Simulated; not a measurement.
# GdN (rocksalt): the equilibrium volume

Aim: the volume at which the pressure of GdN (rocksalt) vanishes.

Computed with an electronic-structure code (DFT PBE+U (U_eff = 6 eV on Gd 4f), scalar-relativistic, plane waves, PAW, unless a step's input says otherwise).

1 further run of the same task is left out (it didn't finish).

### Step 1. The system as given

It takes space group Fm-3m (No. 225, cubic). Conventional cell: a = 5.016 Å, b = 5.016 Å, c = 5.016 Å, α = 90.00°, β = 90.00°, γ = 90.00°. Gd (site symmetry m-3m) is surrounded by 6 N at 2.51 Å. N (site symmetry m-3m) is surrounded by 6 Gd at 2.51 Å.

Coordinates:

```
CELL_PARAMETERS angstrom
0.00000 2.50780 2.50780
2.50780 0.00000 2.50780
2.50780 2.50780 0.00000
ATOMIC_POSITIONS crystal
Gd 0.50000 0.50000 0.50000
N 0.00000 0.00000 0.00000
```

The moments start at Gd 7.00 μB.

### Step 2. A coarse mesh, to find the state of the open shells

input.yaml reads:

```yaml
crystal:
  lattice:
    - [0.0, 2.5078015361, 2.5078015361]
    - [2.5078015361, 0.0, 2.5078015361]
    - [2.5078015361, 2.5078015361, 0.0]
  atoms:
    - { symbol: Gd, position: [0.5, 0.5, 0.5], spin: 7.0 }
    - { symbol: "N", position: [0.0, 0.0, 0.0] }
basis:
  ecutwfc: 420
  ecutrho_ratio: 4
kpoints:
  mp_grid: { grid: [5, 5, 5] }
hamiltonian:
  xc: pbe
  hubbard: { sites: [{ species: Gd, l: f, u_eff: 6.0 }] }
scf:
  occupations: { method: gaussian, width: 0.05 }
output:
  forces: true
  stress: true
  eigenvalues: true
  populations: true
  hubbard: { sites: [{ species: Gd, l: f }] }
magnetization:
  spin_polarized: true
```

Started as:

```sh
$ dft run input.yaml --threads 2 --pin off --max-ram 2662MiB --backend cpu --events-out ev --progress --plain --runs-dir out
```

What it wrote:

```text
Warning: RAYON_NUM_THREADS=2 ignored (pool sized by the plan → 2); use --threads N
Gd: projections on atomic orbitals take those of the free atom [Kr 4d10] 4f7 5s2 5p6 5d1 6s2, of charge +0.00 (hamiltonian.pseudopotentials.projection_atoms); the dataset's partial waves leave at most 2.5e-4 of an orbital's norm unspanned inside its sphere
N: projections on atomic orbitals take those of the free atom [He] 2s2 2p3, of charge +0.00 (hamiltonian.pseudopotentials.projection_atoms); the dataset's partial waves leave at most 9.3e-9 of an orbital's norm unspanned inside its sphere
Engine: dft, aarch64-unknown-linux-gnu
Pseudopotentials: kind: paw
Pseudopotential: Gd, paw, valence charge 18, recommended cutoff 420 eV (normal), Gd.paw
Pseudopotential: N, paw, valence charge 5, recommended cutoff 420 eV (normal), N.paw
Functional definition: PBE
  parameter kappa = 0.804
  parameter beta = 0.06672455060314922
  exchange = pbe_x(kappa = kappa, mu = beta*pi^2/3)
  correlation = pbe_c(beta = beta)
Crystal: 2 atoms, lattice volume = 31.543 Å³
Basis set: ecut = 420 eV, 609 PW (Γ), exchange–correlation on 48×48×48 points (8 copies of the dense FFT grid, shifted against one another)
Bands: 19, of which v1, the nominal top of the filled ones, is band 12 counted from 1 (11 counted from 0)
Symmetry: 48 space group operations
Space group: Fm-3m (ITA 225), of the structure as read, at distance tolerance 3.2e-5 Å
Magnetic group: BNS 225.116 (UNI 1618), of the structure as read, at distance tolerance 3.2e-5 Å
k-points: 10 of 125
Non-local potential: Gd, projectors of the file, l = 0: 3, l = 1: 2, l = 2: 2, l = 3: 3
Non-local potential: N, projectors of the file, l = 0: 2, l = 1: 2, l = 2: 1
PAW form: soft (Blöchl's): semilocal exchange-correlation on the pseudo side does not see the compensation charge
PAW one-centre angular grid: Gd, 590 points (default); XC on 64 Gauss nodes
PAW one-centre angular grid: N, 110 points (default); XC on 64 Gauss nodes
Initial density: superposition of atomic densities (chi_scale 0.1, normalization cell, long waves kept (reshape's long-wave potential 0.00 eV rms))
Starting moments: Σ|m| = 7 μB on 1 of 2 sites
Initial wavefunctions: pseudopotential atomic-orbital guess
Functional: x = pbe(κ = 0.804, μ = 0.2195149727645171), c = pbe(β = 0.06672455060314922)
SCF iter   1: F=—  HF=-9718.232174 eV  |F-HF|=—  |Δ(HF+E_count)|=         —  Δρ=5.58e-2 (↑3.02e-2 ↓5.58e-2)  dr2=8.67e-1  dr2_m=3.78e-1  M=7.000 μB ∫|m|=7.115 μB  β_m=0.30  ethr=3.10e-3  ⟨swp⟩=5.6  Hψ=1595  notcnv=0
Mixer restart at iter 1: flushing history
preconditioner: auto → none  [insulator: Δε(μ)=0.375 eV  Ē_g=14.240 eV  σ=0.050 eV  W_gap=1.00  n_scr=14 (ndim 8)  ℏωp=30.3 eV  f_vac=0.000  D(μ)=0.00/eV (n_scr^D=0)  ε∞_Penn≈5.5]
SCF iter   2: F=—  HF=-9718.580896 eV  |F-HF|=—  |Δ(HF+E_count)|=   3.49e-1  Δρ=3.80e-2 (↑2.87e-2 ↓3.80e-2)  dr2=1.98e-1  dr2_m=2.17e-1  M=7.000 μB ∫|m|=7.187 μB  β_m=0.45  ethr=3.10e-3  ⟨swp⟩=2.1  Hψ=691  notcnv=0  defer=20
SCF iter   3: F=—  HF=-9718.910384 eV  |F-HF|=—  |Δ(HF+E_count)|=   3.29e-1  Δρ=2.57e-2 (↑1.26e-2 ↓2.57e-2)  dr2=2.33e-1  dr2_m=7.39e-2  M=7.000 μB ∫|m|=7.198 μB  β_m=0.56  ethr=8.59e-4  ⟨swp⟩=2.0  Hψ=640  notcnv=0  defer=21
SCF iter   4: F=—  HF=-9719.104550 eV  |F-HF|=—  |Δ(HF+E_count)|=         —  Δρ=2.00e-3 (↑2.00e-3 ↓1.69e-3)  dr2=2.49e-3  dr2_m=4.58e-4  M=7.000 μB ∫|m|=7.272 μB  β_m=0.56  ethr=8.59e-4  ⟨swp⟩=2.3  Hψ=675  notcnv=0  defer=21
Mixer restart at iter 4: flushing history
SCF iter   5: F=—  HF=-9719.105444 eV  |F-HF|=—  |Δ(HF+E_count)|=   8.94e-4  Δρ=1.95e-3 (↑1.05e-3 ↓1.95e-3)  dr2=2.06e-3  dr2_m=1.38e-4  M=7.000 μB ∫|m|=7.275 μB  β_m=0.54  ethr=1.08e-5  ⟨swp⟩=2.5  Hψ=721  notcnv=0  defer=21
SCF iter   6: F=—  HF=-9719.105509 eV  |F-HF|=—  |Δ(HF+E_count)|=   6.44e-5  Δρ=1.58e-3 (↑1.58e-3 ↓4.59e-4)  dr2=1.73e-3  dr2_m=1.33e-4  M=7.000 μB ∫|m|=7.286 μB  β_m=0.47  ethr=8.94e-6  ⟨swp⟩=2.2  Hψ=615  notcnv=0  defer=21
SCF iter   7: F=—  HF=-9719.105349 eV  |F-HF|=—  |Δ(HF+E_count)|=   1.60e-4  Δρ=3.28e-4 (↑1.93e-4 ↓3.28e-4)  dr2=1.42e-5  dr2_m=1.79e-5  M=7.000 μB ∫|m|=7.289 μB  β_m=0.66  ethr=7.51e-6  ⟨swp⟩=1.9  Hψ=429  notcnv=0  defer=21
SCF iter   8: F=—  HF=-9719.105368 eV  |F-HF|=—  |Δ(HF+E_count)|=   1.89e-5  Δρ=2.33e-4 (↑2.33e-4 ↓8.01e-5)  dr2=9.79e-6  dr2_m=6.90e-6  M=7.000 μB ∫|m|=7.293 μB  β_m=0.70  ethr=6.16e-8  ⟨swp⟩=2.0  Hψ=524  notcnv=0  defer=21
SCF iter   9: F=—  HF=-9719.105375 eV  |F-HF|=—  |Δ(HF+E_count)|=   7.13e-6  Δρ=7.86e-5 (↑7.86e-5 ↓1.21e-5)  dr2=2.92e-6  dr2_m=4.94e-7  M=7.000 μB ∫|m|=7.296 μB  β_m=0.66  ethr=4.25e-8  ⟨swp⟩=2.1  Hψ=563  notcnv=0  defer=21
SCF iter  10: F=—  HF=-9719.105375 eV  |F-HF|=—  |Δ(HF+E_count)|=   3.03e-9  Δρ=8.78e-6 (↑8.78e-6 ↓7.58e-6)  dr2=1.41e-8  dr2_m=1.00e-8  M=7.000 μB ∫|m|=7.297 μB  β_m=0.81  ethr=1.27e-8  ⟨swp⟩=2.5  Hψ=568  notcnv=0  defer=21
SCF iter  11: F=-9719.105375 eV  HF=-9719.105375 eV  |F-HF|=4.62e-10  |Δ(HF+E_count)|=   7.27e-8  Δρ=1.22e-6 (↑1.12e-6 ↓1.22e-6)  dr2=1.17e-9  dr2_m=2.00e-10  M=7.000 μB ∫|m|=7.297 μB  ethr=6.13e-11  ⟨swp⟩=5.2  Hψ=1514  notcnv=0
SCF 1 converged in 11 iterations: F = -9719.105375 eV  dr2 = 1.17e-9
SCF converged after 11 iterations
Magnetization: 7.0000 μB (15.0000 up, 8.0000 down)
Absolute magnetization: 7.2969 μB (∫|ρ↑−ρ↓|, with the PAW one-centre terms)
Spin contamination: 0.0403 ħ² per cell (⟨S²⟩ above its minimum at these occupations)
Per-site moments (μB) at R_I (Å): [(6.939241083416029, 1.03446813364125), (-0.14697058983695738, 1.03446813364125)]
Free energy (F): -9719.105375 eV
Harris-Foulkes:  -9719.105375 eV  (|F-HF|=4.62e-10)
Internal energy: -9719.104453 eV  (E = F + TS)
E sigma→0 (E₀):  -9719.104914 eV
Entropy (-TS):   -0.000922 eV (-0.461 meV/atom)
Fermi energy:    13.975432 eV
--- Per-component energies (eV) ---
  E_band       = 39.881517
  E_kinetic    = 535.605645
  E_local      = -1919.544270  (includes V_loc(G=0)·N_el)
  E_nonlocal   = 329.368485
  E_hartree    = 783.653018
  E_xc         = -296.092049
  E_vxc        = -332.810704  (∫ρ·V_xc dr)
  E_hubbard    = 0.135822  (on-site DFT+U / exact-exchange correction)
  E_vhub       = -20.816529  (the Hubbard potential's part of the band-sum identity)
  E_paw        = -6573.714388  (= ΣΔE_a)
  E_vpaw       = -119.227700  (= ΣTr[D̂ρ^β])
  E_aug_tail   = 0.000092  (compensation charges beyond the density's cutoff)
  E_ewald      = -2578.516809
  E_smearing   = -0.000922  (= −TS)
  E_closure    = -0.000000  (closes the sum)
  Σ components = -9719.105375   (vs F -9719.105375, Δ=0.00e0)
--- Forces (eV/Å), atoms counted from 1 ---
  atom   1  Gd     0.00000000    -0.00000000     0.00000000
  atom   2  N     -0.00000000     0.00000000     0.00000000
  max |Σ_I F_I| component: 6.05e-29 eV/Å
--- Stress (GPa, compression-positive) ---
       -1.015250      -0.000000       0.000000
       -0.000000      -1.015250       0.000000
        0.000000       0.000000      -1.015250
  P = ⅓ Tr σ = -1.0153 GPa (-10.153 kbar)
--- Band table (eV; the first three rows and the last of 20) ---
  k-point 0 ↑: bands = ["-29.7154", "-6.7396", "-6.7396", "-6.7396", "1.3200", "7.5724", "7.5724", "7.5724", "7.5788", "7.7973", "7.7973", "7.7973", "14.4060", "14.4060", "14.4060", "16.6540", "16.6540", "16.6540", "17.3468"]
  k-point 1 ↑: bands = ["-29.6867", "-7.1413", "-6.7701", "-6.7701", "1.8913", "7.5887", "7.6236", "7.6285", "7.6285", "7.7526", "7.7526", "7.7991", "12.3831", "13.1735", "13.1735", "17.1066", "17.6024", "17.6024", "19.3023"]
  k-point 2 ↑: bands = ["-29.6398", "-7.7112", "-6.8190", "-6.8190", "2.7562", "7.6651", "7.6717", "7.6717", "7.7551", "7.7551", "7.7936", "7.8021", "10.2951", "11.9293", "11.9293", "18.6146", "19.4949", "19.4949", "20.9425"]
  k-point 9 ↓: bands = ["-26.5155", "-5.3801", "-5.0150", "-4.7928", "2.2316", "11.7676", "12.5700", "12.9079", "16.9918", "18.4748", "18.8945", "18.9014", "19.0066", "19.0462", "19.0937", "19.4575", "20.0761", "21.7742", "22.3116"]
Occupation matrices written to <dir>
--- Löwdin populations: 2 sites ---
  site symbol       q [e]    m [muB]
     0     Gd     17.2687     7.1647
     1      N      5.6933    -0.1667
  spilling = 0.001656 (of n_electrons = 23.000000)
--- Occupation matrices: 1 shell (run DFT+U table (all-electron-ortho-atomic); ε = 2.78e-4) ---
  Gd0 f_4F: site group Oh (m-3m)
  Gd0 f_4F up     Tr n = 6.9919  λ = 0.998 0.998 0.998 0.999 0.999 0.999 0.999  [3× z3 0.33 (T1u 1.00) T1u(1.00) | 4× z(x2-y2) 0.25 (T2u 0.75) T2u(0.75)]
  Gd0 f_4F dn     Tr n = 0.0375  λ = 0.000 0.003 0.003 0.003 0.009 0.009 0.009  [xyz 1.00 (A2u 1.00) A2u(1.00) | 3× z(x2-y2) 0.33 (T2u 1.00) T2u(1.00) | 3× z3 0.33 (T1u 1.00) T1u(1.00)]
  Tr n, λ and their labels are of the run-group-symmetrised matrices; stabiliser: 48 of 96 elements of G0×{1,Θ} (closed), max defect 3.9e-15 at τ = 5.9e-5
```

It took 1.8 s on 2 threads of Arm Neoverse V1, shared host; peak memory 0.34 GiB.

Result: volume 15.772 Å³/atom, pressure -1.02 GPa, no gap, moments in the atoms' spheres Gd 6.94; N -0.15 μB.

### Step 3. The same volume on a finer mesh

Edit input.yaml of step 2 so:

```diff
@@ -12,3 +12,3 @@
 kpoints:
-  mp_grid: { grid: [5, 5, 5] }
+  mp_grid: { grid: [10, 10, 10] }
 hamiltonian:
@@ -18,2 +18,3 @@
   occupations: { method: gaussian, width: 0.05 }
+  lower_state_search: "off"
 output:
@@ -26 +27,7 @@
   spin_polarized: true
+checkpoint:
+  read: start.run
+  write: ck
+  compress: false
+  write_wavefunctions: false
+  write_every: 100000
```

start.run holds the state that an earlier run reached from these same starting moments.

Started as:

```sh
$ dft run input.yaml --threads 2 --pin off --max-ram 2662MiB --backend cpu --events-out ev --progress --plain --runs-dir out
```

What it wrote:

```text
Warning: RAYON_NUM_THREADS=2 ignored (pool sized by the plan → 2); use --threads N
Gd: projections on atomic orbitals take those of the free atom [Kr 4d10] 4f7 5s2 5p6 5d1 6s2, of charge +0.00 (hamiltonian.pseudopotentials.projection_atoms); the dataset's partial waves leave at most 2.5e-4 of an orbital's norm unspanned inside its sphere
N: projections on atomic orbitals take those of the free atom [He] 2s2 2p3, of charge +0.00 (hamiltonian.pseudopotentials.projection_atoms); the dataset's partial waves leave at most 9.3e-9 of an orbital's norm unspanned inside its sphere
Engine: dft, aarch64-unknown-linux-gnu
Pseudopotentials: kind: paw
Pseudopotential: Gd, paw, valence charge 18, recommended cutoff 420 eV (normal), Gd.paw
Pseudopotential: N, paw, valence charge 5, recommended cutoff 420 eV (normal), N.paw
Functional definition: PBE
  parameter kappa = 0.804
  parameter beta = 0.06672455060314922
  exchange = pbe_x(kappa = kappa, mu = beta*pi^2/3)
  correlation = pbe_c(beta = beta)
Crystal: 2 atoms, lattice volume = 31.543 Å³
Basis set: ecut = 420 eV, 609 PW (Γ), exchange–correlation on 48×48×48 points (8 copies of the dense FFT grid, shifted against one another)
Bands: 19, of which v1, the nominal top of the filled ones, is band 12 counted from 1 (11 counted from 0)
Symmetry: 48 space group operations
Space group: Fm-3m (ITA 225), of the structure as read, at distance tolerance 3.2e-5 Å
Magnetic group: BNS 225.116 (UNI 1618), of the structure as read, at distance tolerance 3.2e-5 Å
k-points: 47 of 1000
Non-local potential: Gd, projectors of the file, l = 0: 3, l = 1: 2, l = 2: 2, l = 3: 3
Non-local potential: N, projectors of the file, l = 0: 2, l = 1: 2, l = 2: 1
PAW form: soft (Blöchl's): semilocal exchange-correlation on the pseudo side does not see the compensation charge
PAW one-centre angular grid: Gd, 590 points (default); XC on 64 Gauss nodes
PAW one-centre angular grid: N, 110 points (default); XC on 64 Gauss nodes
Initial density: read from a saved state, or passed on in memory by an earlier SCF of this step, an earlier step, the calling program or the single point that the run made first
Stability of the state it starts from, as read at its close in the collinear treatment: not read negative (Ritz values of 1 − χ₀K, real part plus size of imaginary part, from 0.48 to 0.97, by its mixing steps under the symmetry group of the SCF that read it); its run was given moments
Starting moments: Σ|m| = 7 μB on 1 of 2 sites; this step starts from the density that it was given
Initial wavefunctions: pseudopotential atomic-orbital guess
Functional: x = pbe(κ = 0.804, μ = 0.2195149727645171), c = pbe(β = 0.06672455060314922)
iter 1 solved again at ethr=1.24e-6 eV; its pass at ethr=3.10e-3 eV (dr2=2.86e-4 eV) is discarded
SCF iter   1: F=—  HF=-9719.125326 eV  |F-HF|=—  |Δ(HF+E_count)|=         —  Δρ=5.49e-4 (↑3.16e-4 ↓5.49e-4)  dr2=3.33e-4  dr2_m=4.24e-6  M=7.000 μB ∫|m|=7.293 μB  β_m=0.30  ethr=1.24e-6  ⟨swp⟩=2.5  Hψ=11546  notcnv=0
preconditioner: auto → Kerker (q_TF=auto, 2.588 Å⁻¹)  [metal: Δε(μ)=0.000 eV  Ē_g=14.738 eV  σ=0.050 eV  W_gap=0.00  n_scr=14 (ndim 8)  ℏωp=30.3 eV  f_vac=0.000  D(μ)=0.14/eV (n_scr^D=0)]
spin=Collinear: Kerker preconditioning applied to the charge; magnetization (m = ρ↑ − ρ↓) channel mixes plain (no charge-response kernel on spin).
SCF iter   2: F=—  HF=-9719.125275 eV  |F-HF|=—  |Δ(HF+E_count)|=   5.14e-5  Δρ=2.79e-4 (↑8.72e-5 ↓2.79e-4)  dr2=6.17e-5  dr2_m=3.47e-6  M=7.000 μB ∫|m|=7.292 μB  β_m=0.40  ethr=1.24e-6  ⟨swp⟩=2.0  Hψ=1947  notcnv=0
SCF iter   3: F=—  HF=-9719.125270 eV  |F-HF|=—  |Δ(HF+E_count)|=   4.99e-6  Δρ=1.16e-4 (↑1.08e-4 ↓1.16e-4)  dr2=5.91e-6  dr2_m=1.95e-6  M=7.000 μB ∫|m|=7.291 μB  β_m=0.70  ethr=2.68e-7  ⟨swp⟩=2.0  Hψ=2007  notcnv=0
SCF iter   4: F=—  HF=-9719.125274 eV  |F-HF|=—  |Δ(HF+E_count)|=   4.46e-6  Δρ=3.31e-5 (↑3.31e-5 ↓2.22e-5)  dr2=4.13e-7  dr2_m=1.34e-7  M=7.000 μB ∫|m|=7.289 μB  β_m=0.60  ethr=2.57e-8  ⟨swp⟩=2.4  Hψ=2706  notcnv=0
SCF iter   5: F=-9719.125274 eV  HF=-9719.125274 eV  |F-HF|=5.59e-8  |Δ(HF+E_count)|=   1.44e-7  Δρ=1.50e-5 (↑1.16e-5 ↓1.50e-5)  dr2=5.48e-8  dr2_m=3.41e-8  M=7.000 μB ∫|m|=7.289 μB  ethr=4.35e-10  ⟨swp⟩=6.4  Hψ=8610  notcnv=0
SCF 1 converged in 5 iterations: F = -9719.125274 eV  dr2 = 5.48e-8
SCF converged after 5 iterations
Magnetization: 7.0000 μB (15.0000 up, 8.0000 down)
Absolute magnetization: 7.2888 μB (∫|ρ↑−ρ↓|, with the PAW one-centre terms)
Spin contamination: 0.0290 ħ² per cell (⟨S²⟩ above its minimum at these occupations)
Per-site moments (μB) at R_I (Å): [(6.938291870141994, 1.03446813364125), (-0.1428858778557248, 1.03446813364125)]
Free energy (F): -9719.125274 eV
Harris-Foulkes:  -9719.125274 eV  (|F-HF|=5.59e-8)
Internal energy: -9719.125105 eV  (E = F + TS)
E sigma→0 (E₀):  -9719.125189 eV
Entropy (-TS):   -0.000169 eV (-0.085 meV/atom)
Fermi energy:    14.133049 eV
--- Per-component energies (eV) ---
  E_band       = 39.789385
  E_kinetic    = 535.515779
  E_local      = -1919.419181  (includes V_loc(G=0)·N_el)
  E_nonlocal   = 329.372339
  E_hartree    = 783.562380
  E_xc         = -296.077056
  E_vxc        = -332.792349  (∫ρ·V_xc dr)
  E_hubbard    = 0.133628  (on-site DFT+U / exact-exchange correction)
  E_vhub       = -20.819083  (the Hubbard potential's part of the band-sum identity)
  E_paw        = -6573.696276  (= ΣΔE_a)
  E_vpaw       = -119.199272  (= ΣTr[D̂ρ^β])
  E_aug_tail   = 0.000092  (compensation charges beyond the density's cutoff)
  E_ewald      = -2578.516809
  E_smearing   = -0.000169  (= −TS)
  E_closure    = -0.000000  (closes the sum)
  Σ components = -9719.125274   (vs F -9719.125274, Δ=0.00e0)
--- Forces (eV/Å), atoms counted from 1 ---
  atom   1  Gd     0.00000000    -0.00000000     0.00000000
  atom   2  N     -0.00000000     0.00000000     0.00000000
  max |Σ_I F_I| component: 1.89e-29 eV/Å
--- Stress (GPa, compression-positive) ---
       -1.196317      -0.000000       0.000000
       -0.000000      -1.196317      -0.000000
        0.000000      -0.000000      -1.196317
  P = ⅓ Tr σ = -1.1963 GPa (-11.963 kbar)
--- Band table (eV; the first three rows and the last of 94) ---
  k-point 0 ↑: bands = ["-29.7136", "-6.7375", "-6.7375", "-6.7375", "1.3057", "7.5716", "7.5716", "7.5716", "7.5792", "7.7978", "7.7978", "7.7978", "14.3902", "14.3902", "14.3902", "16.6569", "16.6569", "16.6569", "17.3441"]
  k-point 1 ↑: bands = ["-29.7057", "-6.8535", "-6.7460", "-6.7460", "1.4675", "7.5732", "7.5866", "7.5866", "7.5907", "7.7848", "7.7848", "7.7983", "13.6561", "13.9693", "13.9693", "16.7970", "16.9239", "16.9239", "18.0096"]
  k-point 2 ↑: bands = ["-29.6849", "-7.1396", "-6.7680", "-6.7680", "1.8766", "7.5881", "7.6237", "7.6278", "7.6278", "7.7531", "7.7531", "7.7996", "12.3742", "13.1616", "13.1616", "17.1071", "17.6044", "17.6044", "19.2956"]
  k-point 46 ↓: bands = ["-26.5058", "-5.2538", "-5.0594", "-4.9609", "2.0644", "12.0406", "12.9086", "12.9249", "16.8751", "18.2945", "18.9052", "18.9336", "19.0028", "19.0431", "19.0946", "19.4391", "20.0294", "21.7497", "22.9095"]
Occupation matrices written to <dir>
--- Löwdin populations: 2 sites ---
  site symbol       q [e]    m [muB]
     0     Gd     17.2722     7.1603
     1      N      5.6899    -0.1621
  spilling = 0.001649 (of n_electrons = 23.000000)
--- Occupation matrices: 1 shell (run DFT+U table (all-electron-ortho-atomic); ε = 2.00e-2, under-converged) ---
  Gd0 f_4F: site group Oh (m-3m)
  Gd0 f_4F up     Tr n = 6.9920  λ = 0.998 0.998 0.998 0.999 0.999 0.999 0.999  [7× z3 0.14 (T1u 0.43) T1u(0.43)]
  Gd0 f_4F dn     Tr n = 0.0368  λ = 0.000 0.003 0.003 0.003 0.009 0.009 0.009  [7× z3 0.14 (T1u 0.43) T1u(0.43)]
  Tr n, λ and their labels are of the run-group-symmetrised matrices; stabiliser: 48 of 96 elements of G0×{1,Θ} (closed), max defect 4.0e-15 at τ = 6.9e-3
```

Run time: 2.6 s. Hardware: 2 threads of Arm Neoverse V1, shared host; peak memory 0.35 GiB.

In short: volume 15.772 Å³/atom, pressure -1.20 GPa, no gap, moments in the atoms' spheres Gd 6.94; N -0.14 μB.

[end of part 1 of 2]
